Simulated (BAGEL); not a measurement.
# HF/6-31G(d) (density fitting with qzvpp-jkfit, spherical functions) run of GeHClF2 (SMILES [F][GeH]([F])[Cl])

What is the energy change on altering one bond length of GeHClF2 at HF/6-31G* (density fitting with qzvpp-jkfit, spherical functions)? 

The calculation is run with BAGEL 1.2.2.

3 further runs of the same task are left out: 3 that didn't finish.

**1. The system as given**

GeHClF2 has 5 atoms, charge 0, and is taken as a singlet. SMILES: `[F][GeH]([F])[Cl]`. The shape is that of a PBE0-D4/def2-TZVP optimisation.

Bond lengths: F1–Ge2 1.713 Å, Ge2–F3 1.713 Å, Ge2–Cl4 2.109 Å, Ge2–H5 1.520 Å. Angles: F1–Ge2–F3 105.2°, F1–Ge2–Cl4 107.8°, F3–Ge2–Cl4 107.8°, F1–Ge2–H5 110.6°, F3–Ge2–H5 110.6°, Cl4–Ge2–H5 114.3°.

**2. The energy at HF/6-31G(d) (density fitting with qzvpp-jkfit, spherical functions)**

hf.json reads:

```json
{ "bagel": [

{
  "title": "molecule",
  "basis": "6-31gs.json",
  "df_basis": "qzvpp-jkfit",
  "angstrom": true,
  "geometry": [
    { "atom": "F", "xyz": [       1.537600,       0.699700,      -0.229900 ] },
    { "atom": "Ge", "xyz": [       0.016700,      -0.011800,       0.110900 ] },
    { "atom": "F", "xyz": [      -1.125600,       1.248800,      -0.092800 ] },
    { "atom": "Cl", "xyz": [      -0.360000,      -1.470300,      -1.365500 ] },
    { "atom": "H", "xyz": [      -0.018800,      -0.539900,       1.536000 ] }
  ]
},

{
  "title": "hf"
},

{
  "title": "print",
  "file": "orbitals.molden",
  "orbitals": true
}

]}
```

The basis set 6-31G* is read from a file made from the Basis Set Exchange's data (not shown).

The run is started by

```
$ BAGEL_NUM_THREADS=1 BAGEL hf.json > hf.out
```

Standard output:

```text
* using 1 threads per process

  ===============================================================
  ===============================================================

  *** Geometry ***

  { "atom" : "F", "xyz" : [      2.905643,      1.322241,     -0.434448 ] },
  { "atom" : "Ge", "xyz" : [      0.031558,     -0.022299,      0.209571 ] },
  { "atom" : "F", "xyz" : [     -2.127076,      2.359890,     -0.175367 ] },
  { "atom" : "Cl", "xyz" : [     -0.680301,     -2.778464,     -2.580421 ] },
  { "atom" : "H", "xyz" : [     -0.035527,     -1.020263,      2.902619 ] },

  Number of auxiliary basis functions:      566

  Since a DF basis is specified, we compute 2- and 3-index integrals:
    o Being stored without compression. Storage requirement is 0.029 GB

  Number of basis functions:       80
  Number of electrons      :       68

    * METHOD: MOLECULE                             0.34

  *** RHF ***

  === Nuclear Repulsion ===
   400.0452952271

      * DIIS with orbital gradients will be used.

  === RHF iteration (6-31gs.json) ===
      0      -2733.88940201          0.02117304           0.14
      1      -2734.02791515          0.01492249           0.13
      2      -2734.12814941          0.00097750           0.13
      3      -2734.12904399          0.00037819           0.11
      4      -2734.12914071          0.00008266           0.09
      5      -2734.12914965          0.00002949           0.13
      6      -2734.12915056          0.00001068           0.14
      7      -2734.12915072          0.00000144           0.13
      8      -2734.12915072          0.00000072           0.13
      9      -2734.12915072          0.00000017           0.13
     10      -2734.12915072          0.00000005           0.13
     11      -2734.12915072          0.00000002           0.13
     12      -2734.12915072          0.00000001           0.10
    * SCF iteration converged.

    * Permanent dipole moment:
           (    0.077470,     0.572831,    -0.790369) a.u.

    * METHOD: HF                                   1.95

    * METHOD: PRINT                                0.01

  ===============================================================
```

Run time: 2.5 s. Hardware: 1 thread of Arm Neoverse V2, shared host; peak memory 0.14 GiB.

**3. The distorted shape**

job.json reads:

```json
{ "bagel": [

{
  "title": "molecule",
  "basis": "6-31gs.json",
  "df_basis": "qzvpp-jkfit",
  "angstrom": true,
  "geometry": [
    { "atom": "F", "xyz": [       2.298049,       1.055450,      -0.400300 ] },
    { "atom": "Ge", "xyz": [       0.016700,      -0.011800,       0.110900 ] },
    { "atom": "F", "xyz": [      -1.125600,       1.248800,      -0.092800 ] },
    { "atom": "Cl", "xyz": [      -0.360000,      -1.470300,      -1.365500 ] },
    { "atom": "H", "xyz": [      -0.018800,      -0.539900,       1.536000 ] }
  ]
},

{
  "title": "hf"
},

{
  "title": "print",
  "file": "orbitals.molden",
  "orbitals": true
}

]}
```

The basis set 6-31G* is read from a file made from the Basis Set Exchange's data (not shown).

The run is started by

```
$ BAGEL_NUM_THREADS=1 BAGEL job.json > job.out
```

Standard output:

```text
* using 1 threads per process

  ===============================================================
  ===============================================================

  *** Geometry ***

  { "atom" : "F", "xyz" : [      4.342683,      1.994511,     -0.756457 ] },
  { "atom" : "Ge", "xyz" : [      0.031558,     -0.022299,      0.209571 ] },
  { "atom" : "F", "xyz" : [     -2.127076,      2.359890,     -0.175367 ] },
  { "atom" : "Cl", "xyz" : [     -0.680301,     -2.778464,     -2.580421 ] },
  { "atom" : "H", "xyz" : [     -0.035527,     -1.020263,      2.902619 ] },

  Number of auxiliary basis functions:      566

  Since a DF basis is specified, we compute 2- and 3-index integrals:
    o Being stored without compression. Storage requirement is 0.029 GB

  Number of basis functions:       80
  Number of electrons      :       68

    * METHOD: MOLECULE                             0.36

  *** RHF ***

  === Nuclear Repulsion ===
   361.9277387246

      * DIIS with orbital gradients will be used.

  === RHF iteration (6-31gs.json) ===
      0      -2733.62588143          0.02301924           0.10
      1      -2733.67679640          0.02332166           0.13
      2      -2733.97171579          0.00259758           0.14
      3      -2733.97622144          0.00107065           0.13
      4      -2733.97723592          0.00026981           0.13
      5      -2733.97737040          0.00009974           0.13
      6      -2733.97738621          0.00004366           0.13
      7      -2733.97739018          0.00001079           0.13
      8      -2733.97739039          0.00000435           0.10
      9      -2733.97739042          0.00000230           0.11
     10      -2733.97739044          0.00000106           0.14
     11      -2733.97739044          0.00000060           0.13
     12      -2733.97739044          0.00000029           0.14
     13      -2733.97739044          0.00000012           0.14
     14      -2733.97739044          0.00000006           0.13
     15      -2733.97739044          0.00000002           0.14
     16      -2733.97739044          0.00000001           0.13
    * SCF iteration converged.

    * Permanent dipole moment:
           (    1.468757,     1.332355,    -0.996638) a.u.

    * METHOD: HF                                   2.45

    * METHOD: PRINT                                0.01

  ===============================================================
```

Run time: 3 s. Hardware: 1 thread of Arm Neoverse V2, shared host; peak memory 0.14 GiB.

**4. Results**

Level: HF/6-31G* (density fitting with qzvpp-jkfit, spherical functions).

| quantity | value |
| --- | --- |
| first shape: total energy | -2734.12915 Eh |
| first shape: dipole moment | 2.49 D |
| first shape: HOMO energy | -13.41 eV |
| first shape: LUMO energy | 3.36 eV |
| first shape: HOMO–LUMO gap | 16.76 eV |
| distorted shape: total energy | -2733.97739 Eh |
| distorted shape: dipole moment | 5.64 D |
| distorted shape: HOMO energy | -12.38 eV |
| distorted shape: LUMO energy | -0.41 eV |
| distorted shape: HOMO–LUMO gap | 11.97 eV |
| energy change with the F1–Ge2 bond stretched from 1.713 to 2.570 Å | 4.130 eV |

With the F1–Ge2 bond stretched from 1.713 to 2.570 Å the energy rises by 4.13 eV (95 kcal/mol). The first shape isn't relaxed at this level, so the change isn't measured from a minimum.
